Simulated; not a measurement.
# A free layer of LaSeCl

Method: DFT PBE+D3(BJ), scalar-relativistic, plane waves, PAW.

## 1. Starting point

The structure is trigonal, space group P3m1 (No. 156). The conventional cell has a = 4.082 Å, b = 4.082 Å, c = 32.000 Å, α = 90.00°, β = 90.00°, γ = 120.00°. La (site symmetry 3m) is surrounded by 3 Se at 3.01 Å and 3 Cl at 3.01 Å. Se (site symmetry 3m) has 3 La at 3.01 Å as nearest neighbours. Around Cl (site symmetry 3m) lie 3 La at 3.01 Å.

Structure file:

```
CELL_PARAMETERS angstrom
4.08175 0.00000 0.00000
-2.04087 3.53490 0.00000
0.00000 0.00000 32.00000
ATOMIC_POSITIONS crystal
La 0.00000 0.00000 0.50000
Se 0.33333 0.66667 0.55867
Cl 0.33333 0.66667 0.44133
```

## 2. Quick check of gap and forces

Along c the cell is not periodic, so the sheet has no images above or below.

Contents of input.yaml:

```yaml
crystal:
  lattice:
    - [4.08174624, 0.0, 0.0]
    - [-2.04087312, 3.5348959356, 0.0]
    - [0.0, 0.0, 32.0]
  atoms:
    - { symbol: La, position: [0.0, 0.0, 0.5] }
    - { symbol: Se, position: [0.3333333333, 0.6666666667, 0.5586658989] }
    - { symbol: Cl, position: [0.3333333333, 0.6666666667, 0.4413341011] }
  periodic: [true, true, false]
basis:
  ecutwfc: 420
kpoints:
  mp_grid: { grid: [6, 6, 1] }
hamiltonian:
  xc: pbe
  dispersion: d3bj
scf:
  occupations: { method: gaussian, width: 0.1 }
output:
  forces: true
  stress: true
  eigenvalues: true
```

On the command line:

```console
dft run input.yaml --threads 2 --pin off --max-ram 5632MiB --backend cpu --events-out ev --progress --plain --runs-dir out
```

**Question.** How long does this run take on 2 threads of Intel Xeon Platinum 8488C (Sapphire Rapids), shared host, and how much memory does it need?

About 5.7 s, with a peak of 0.63 GiB.
